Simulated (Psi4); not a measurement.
# SnNH4Cl (SMILES [NH2][SnH2][Cl]): B2PLYP/def2-QZVPP (density fitting, core potential, density fitting for correlation, sweep point 6)

Aim: the vertical ionisation energy of SnNH4Cl at B2PLYP/def2-QZVPP (density fitting, core potential, density fitting for correlation, sweep point 6), from 2 runs. 

Program for the calculation: Psi4 1.11.

## 1. Starting point

The species is SnNH4Cl (7 atoms), meant as a singlet with charge 0. SMILES: `[NH2][SnH2][Cl]`. Geometry: relaxed at PBE0-D4/def2-TZVP. This is one conformer, not always the lowest.

Bond lengths: N1–Sn2 2.002 Å, Sn2–Cl3 2.335 Å, N1–H4 1.009 Å, N1–H5 1.009 Å, Sn2–H6 1.700 Å, Sn2–H7 1.700 Å. Angles: N1–Sn2–Cl3 106.6°, N1–Sn2–H6 110.9°, N1–Sn2–H7 110.9°, Cl3–Sn2–H6 105.3°, Cl3–Sn2–H7 105.3°, Sn2–N1–H4 116.4°, Sn2–N1–H5 116.4°, H6–Sn2–H7 117.0°, H4–N1–H5 109.9°.

## 2. A single-point energy at B2PLYP/def2-QZVPP (density fitting, core potential, density fitting for correlation, sweep point 6)

Contents of job.dat:

```
memory 1.6 GB

molecule m {
  N     -0.972800    -0.020100    -0.835200
  Sn     0.562300     0.041400     0.449100
  Cl     0.846400    -2.133500     1.251000
  H     -1.803500     0.485500    -0.566500
  H     -0.756400     0.165200    -1.803000
  H      0.172800     0.976800     1.814600
  H      2.012400     0.416800    -0.355700
  symmetry c1
}

set basis def2-QZVPP
set puream true
set scf_type df
set dft_radial_points 99
set dft_spherical_points 590
set num_frozen_docc 10

energy("b2plyp")
```

The run is started by

```sh
psi4 job.dat job.out -n 1
```

job.out:

```text
[...]
    !!!  WARNING: ECP capability is in beta. Please check occupations closely.  !!!
[...]
  Running in c1 symmetry.
[...]
  Nuclear repulsion =  186.923705781262044
[...]
  Multiplicity = 1
[...]
  Nalpha       = 25
  Nbeta        = 25
[...]
    Number of basis functions: 329
[...]
   @DF-RKS iter   1:  -730.75220479346490   -1.28536e+00   2.90641e-03 ADIIS/DIIS
[...]
   @DF-RKS iter   8:  -731.12878447563116   -2.08165e-07   3.91355e-07 DIIS
[...]
    Orbital Energies [Eh]
    ---------------------
    Doubly Occupied:
       1A   -102.879890     2A    -14.827613     3A     -9.885271
       4A     -7.523735     5A     -7.520455     6A     -7.520411
       7A     -5.443010     8A     -3.722967     9A     -3.719907
      10A     -3.719776    11A     -1.181715    12A     -1.178175
      13A     -1.175232    14A     -1.171076    15A     -1.170031
      16A     -0.956605    17A     -0.898270    18A     -0.591945
      19A     -0.560559    20A     -0.444907    21A     -0.414290
      22A     -0.410158    23A     -0.363154    24A     -0.356904
      25A     -0.329506
[...]
  @DF-RKS Final Energy:  -731.12878447563116
   => Energetics <=
    Nuclear Repulsion Energy =            186.9237057812620435
    One-Electron Energy =               -1461.5415353512271395
    Two-Electron Energy =                 569.6991485913708857
    DFT Exchange-Correlation Energy =     -26.2101034970368900
    Empirical Dispersion Energy =           0.0000000000000000
    VV10 Nonlocal Energy =                  0.0000000000000000
    Total Energy =                       -731.1287844756311642
[...]
 Multipole Moments:
 ------------------------------------------------------------------------------------
     Multipole            Electronic (a.u.)      Nuclear  (a.u.)        Total (a.u.)
 ------------------------------------------------------------------------------------
 L = 1.  Multiply by 2.5417464519 to convert [e a0] to [Debye]
 Dipole X            :          8.2235686           -8.3750827           -0.1515141
 Dipole Y            :         27.4739106          -26.1362595            1.3376511
 Dipole Z            :         -0.1260275           -0.3481298           -0.4741573
 Magnitude           :                                                    1.4272674
[...]
```

Wall time 37 s (1 thread of Intel Xeon 6975P-C (Granite Rapids), shared host); peak memory 1.6 GiB.

## 3. The doublet cation

Contents of clh4nsn.inp:

```
memory 1600 MB

molecule {
  1 2
  N     -0.972800    -0.020100    -0.835200
  Sn     0.562300     0.041400     0.449100
  Cl     0.846400    -2.133500     1.251000
  H     -1.803500     0.485500    -0.566500
  H     -0.756400     0.165200    -1.803000
  H      0.172800     0.976800     1.814600
  H      2.012400     0.416800    -0.355700
  symmetry c1
}

set globals {
  basis                def2-QZVPP
  reference            uks
  puream               true
  scf_type             df
  dft_radial_points    99
  dft_spherical_points 590
  num_frozen_docc      10
  maxiter              100
}

energy('b2plyp')
```

The run is started by

```sh
psi4 clh4nsn.inp clh4nsn.out -n 1
```

clh4nsn.out:

```text
[...]
    !!!  WARNING: ECP capability is in beta. Please check occupations closely.  !!!
[...]
  Running in c1 symmetry.
[...]
  Nuclear repulsion =  186.923705781262044
[...]
  Multiplicity = 2
[...]
  Nalpha       = 25
  Nbeta        = 24
[...]
    Number of basis functions: 329
[...]
   @DF-UKS iter   1:  -730.37859890668528   -9.11754e-01   2.81892e-03 DIIS/ADIIS
[...]
   @DF-UKS iter  11:  -730.73822294946285   -8.54977e-07   8.43583e-07 DIIS
[...]
   @S^2 Observed:                7.609333100E-01
[...]
    Orbital Energies [Eh]
    ---------------------
    Alpha Occupied:
       1A   -103.231816     2A    -14.999225     3A    -10.233364
       4A     -7.885275     5A     -7.866693     6A     -7.863930
       7A     -5.653813     8A     -3.936163     9A     -3.930216
      10A     -3.928120    11A     -1.396327    12A     -1.387193
      13A     -1.387118    14A     -1.380838    15A     -1.378870
      16A     -1.238474    17A     -1.122475    18A     -0.813516
      19A     -0.737659    20A     -0.722856    21A     -0.685108
      22A     -0.681046    23A     -0.614463    24A     -0.606253
      25A     -0.501790
    Alpha Virtual:
[...]
  @DF-UKS Final Energy:  -730.73822294946285
   => Energetics <=
    Nuclear Repulsion Energy =            186.9237057812620435
    One-Electron Energy =               -1449.3595571326090976
    Two-Electron Energy =                 557.7519713530480203
    DFT Exchange-Correlation Energy =     -26.0543429511637896
    Empirical Dispersion Energy =           0.0000000000000000
    VV10 Nonlocal Energy =                  0.0000000000000000
    Total Energy =                       -730.7382229494628518
  UHF NO Occupations:
  HONO-2 :   23  A 1.9980892
  HONO-1 :   24  A 1.9977882
[...]
 Multipole Moments:
 ------------------------------------------------------------------------------------
     Multipole            Electronic (a.u.)      Nuclear  (a.u.)        Total (a.u.)
 ------------------------------------------------------------------------------------
 L = 1.  Multiply by 2.5417464519 to convert [e a0] to [Debye]
 Dipole X            :          8.6320177           -8.3750827            0.2569350
 Dipole Y            :         25.9815988          -26.1362595           -0.1546607
 Dipole Z            :          0.6041938           -0.3481298            0.2560639
 Magnitude           :                                                    0.3943403
[...]
```

It took 78 s on 1 thread of Intel Xeon 6975P-C (Granite Rapids), shared host; peak memory 1.6 GiB.

## 4. What came out

Level: B2PLYP/def2-QZVPP (density fitting, core potential, density fitting for correlation, sweep point 6), 10 core orbitals frozen.

```
                                                                quantity          value
                                           singlet SnNH4Cl: total energy  -731.44412 Eh
                      singlet SnNH4Cl: HOMO energy (SCF part's orbitals)       -8.97 eV
                      singlet SnNH4Cl: LUMO energy (SCF part's orbitals)        0.44 eV
                    singlet SnNH4Cl: HOMO–LUMO gap (SCF part's orbitals)        9.41 eV
                                            doublet cation: total energy  -731.04323 Eh
doublet cation: HOMO energy (SCF part's orbitals) (highest over α and β)      -13.64 eV
 doublet cation: LUMO energy (SCF part's orbitals) (lowest over α and β)      -11.58 eV
                                                    doublet cation: ⟨S²⟩          0.761
                      vertical ionisation energy (to the doublet cation)      10.909 eV
```

In words: The vertical ionisation energy comes to 10.91 eV (252 kcal/mol). −ε(HOMO) before ionisation, 8.97 eV, is 1.94 eV below this ionisation energy.
